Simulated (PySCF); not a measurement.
**One shape, several levels: CH3AlClFS (SMILES C[S][Al]([F])[Cl])**

We compute a comparison of 5 runs (HF/3-21G, HF/def2-SVP, HF/def2-SVPD, B3LYP/6-31G*, BLYP/cc-pVDZ) of CH3AlClFS. 

The calculation is run with PySCF 2.14.0.

### Step 1. The molecule

CH3AlClFS has 8 atoms, charge 0, and is taken as a singlet. As SMILES, `C[S][Al]([F])[Cl]`. The shape is that of a PBE0-D4/def2-TZVP optimisation. This is one conformer, not always the lowest.

Bond lengths: C1–S2 1.828 Å, S2–Al3 2.145 Å, Al3–F4 1.644 Å, Al3–Cl5 2.075 Å, C1–H6 1.088 Å, C1–H7 1.089 Å, C1–H8 1.089 Å. Angles: C1–S2–Al3 101.2°, S2–Al3–F4 119.5°, S2–Al3–Cl5 121.4°, F4–Al3–Cl5 119.1°, S2–C1–H6 112.0°, S2–C1–H7 108.2°, S2–C1–H8 108.2°, H6–C1–H7 109.4°, H6–C1–H8 109.4°, H7–C1–H8 109.5°.

### Step 2. Energy and forces at HF/3-21G (run 1)

The input, geometry.xyz:

```xyz
8
CH3AlClFS
C      0.034800     1.398100     0.280000
S     -0.499300     0.366300    -1.131100
Al    -0.046100    -1.600500    -0.404100
F      0.611300    -1.778800     1.091800
Cl    -0.418600    -3.289600    -1.550500
H      0.428000     0.798300     1.098300
H      0.806500     2.081500    -0.070400
H     -0.824500     1.967700     0.630000
```

The input, input.py:

```python
from pyscf import gto

molecule = gto.M(
    atom='geometry.xyz',
    verbose=4,
    basis='3-21g',
    max_memory=1860,
)

myscf = molecule.RHF()
myscf.conv_tol = 1e-10
myscf.kernel()
if not myscf.converged:
    myscf = myscf.newton().run(myscf.mo_coeff, myscf.mo_occ)

e_tot = myscf.e_tot
print('Final energy', e_tot)
grad = myscf.nuc_grad_method().kernel()
myscf.analyze()
```

Command:

```bash
$ OMP_NUM_THREADS=1 python input.py
```

The program printed:

```text
PySCF version 2.14.0

[... 81 lines left out ...]
Two-electron Energy =                  801.430540627077448
[... 14 lines left out ...]
MO #11  energy= -6.59769903168471  occ= 2
[... 12 lines left out ...]
MO #24  energy= -0.630761662398778 occ= 2
[... 12 lines left out ...]
MO #37  energy= 0.251206577683161  occ= 0
[... 12 lines left out ...]
MO #50  energy= 0.84576342309108   occ= 0
[... 12 lines left out ...]
MO #63  energy= 3.71412097067553   occ= 0
[... 74 lines left out ...]
Dipole moment(X, Y, Z, Debye):  0.60490,  2.23820,  1.78296
```

Wall time 3.6 s (1 thread of Intel Xeon at 2.70GHz, shared host); peak memory 0.14 GiB.

### Step 3. Energy and gradient at HF/def2-SVP (run 2)

The input, mol.xyz:

```xyz
8

C      0.034800     1.398100     0.280000
S     -0.499300     0.366300    -1.131100
Al    -0.046100    -1.600500    -0.404100
F      0.611300    -1.778800     1.091800
Cl    -0.418600    -3.289600    -1.550500
H      0.428000     0.798300     1.098300
H      0.806500     2.081500    -0.070400
H     -0.824500     1.967700     0.630000
```

The input, calc.py:

```python
# C[S][Al]([F])[Cl]
import pyscf.grad
from pyscf import gto

mol = gto.M(
    atom='mol.xyz',
    verbose=4,
    basis='def2-svp',
    max_memory=1860,
    charge=0,
)

hf = mol.RHF()
hf.conv_tol = 1e-10
hf.kernel()
if not hf.converged:
    hf = hf.newton().run(hf.mo_coeff, hf.mo_occ)

e_final = hf.e_tot
print(f'total energy: {e_final:.8f} hartree')
grad = hf.Gradients().kernel()
hf.analyze()
```

Command:

```bash
$ OMP_NUM_THREADS=1 python calc.py
```

The program printed:

```text
PySCF version 2.14.0

[... 92 lines left out ...]
MO #7   energy= -8.95354073928208  occ= 2
[... 17 lines left out ...]
MO #25  energy= -0.605053709571046 occ= 2
[... 17 lines left out ...]
MO #43  energy= 0.456533581500229  occ= 0
[... 17 lines left out ...]
MO #61  energy= 1.00260880857647   occ= 0
[... 17 lines left out ...]
MO #79  energy= 1.70280584274033   occ= 0
[... 17 lines left out ...]
MO #97  energy= 3.86171908347344   occ= 0
[... 108 lines left out ...]
Dipole moment(X, Y, Z, Debye):  0.22939,  1.72168,  0.82445
```

Run time: 9.6 s. Hardware: 1 thread of Intel Xeon at 2.70GHz, shared host; peak memory 0.2 GiB.

Runs 3 to 4 aren't shown in full; the table further down has their settings and results.

### Step 4. Energy and forces at BLYP/cc-pVDZ (run 5)

The input, job.py:

```python
# C[S][Al]([F])[Cl]
from pyscf import gto, dft

system = gto.Mole()
system.atom = '''
C    0.034800   1.398100   0.280000
S   -0.499300   0.366300  -1.131100
Al  -0.046100  -1.600500  -0.404100
F    0.611300  -1.778800   1.091800
Cl  -0.418600  -3.289600  -1.550500
H    0.428000   0.798300   1.098300
H    0.806500   2.081500  -0.070400
H   -0.824500   1.967700   0.630000
'''
system.max_memory = 1860
system.basis = 'cc-pvdz'
system.verbose = 3
system.build()

myscf = dft.RKS(system)
myscf.xc = 'blyp'
myscf.conv_tol = 1e-10
myscf.grids.level = 5
myscf.kernel()
if not myscf.converged:
    myscf = myscf.newton().run(myscf.mo_coeff, myscf.mo_occ)

energy = myscf.e_tot
print('E = %.10f Eh' % energy)
grad = myscf.nuc_grad_method().kernel()
myscf.analyze()
```

Command:

```bash
$ OMP_NUM_THREADS=1 python job.py
```

The program printed:

```text
converged SCF energy = -1240.71590835287
[... 21 lines left out ...]
MO #12  energy= -5.70263872693407  occ= 2
[... 16 lines left out ...]
MO #29  energy= -0.293116333100286 occ= 2
[... 16 lines left out ...]
MO #46  energy= 0.267617054405789  occ= 0
[... 16 lines left out ...]
MO #63  energy= 0.640972612405871  occ= 0
[... 16 lines left out ...]
MO #80  energy= 1.34113831354305   occ= 0
[... 16 lines left out ...]
MO #97  energy= 3.58629930970359   occ= 0
[... 9 lines left out ...]
Dipole moment(X, Y, Z, Debye):  0.12184,  1.85348,  0.59419
```

Wall time 45 s (1 thread of Intel Xeon at 2.70GHz, shared host); peak memory 0.96 GiB.

### Step 5. The series

| run | level | Cartesian functions | integration grid | energy (Eh) | dipole moment (D) | HOMO energy (eV) | LUMO energy (eV) | wall time |
| --- | --- | --- | --- | --- | --- | --- | --- | --- |
| 1 | HF/3-21G | no | – | -1231.940970 | 2.92 | -10.63 | 1.94 | 3.6 s |
| 2 | HF/def2-SVP | no | – | -1237.740883 | 1.92 | -10.29 | 2.29 | 9.6 s |
| 3 | HF/def2-SVPD | no | – | -1237.766153 | 2.04 | -10.37 | 1.02 | 31 s |
| 4 | B3LYP/6-31G* (Cartesian functions) | yes | 5 | -1240.762103 | 2.18 | -7.27 | -1.14 | 56 s |
| 5 | BLYP/cc-pVDZ | no | 5 | -1240.715908 | 1.95 | -6.10 | -1.52 | 45 s |

### Step 6. What came out

| quantity | value |
| --- | --- |
| run 5: total energy | -1240.71591 Eh |
| run 5: dipole moment | 1.95 D |
| run 5: HOMO energy | -6.10 eV |
| run 5: LUMO energy | -1.52 eV |
| run 5: HOMO–LUMO gap | 4.58 eV |
| run 5: largest force on an atom | 1.882 eV/Å |

**Reading.** The dipole moment (its size) runs from 1.92 D (HF/def2-SVP) to 2.92 D (HF/3-21G). The HOMO–LUMO gap runs from 4.58 eV (BLYP/cc-pVDZ) to 12.58 eV (HF/def2-SVP). The two ends differ in method and basis. Totals of different functionals can't be ranked against each other. All runs together took 2.4 min, the longest 56 s.
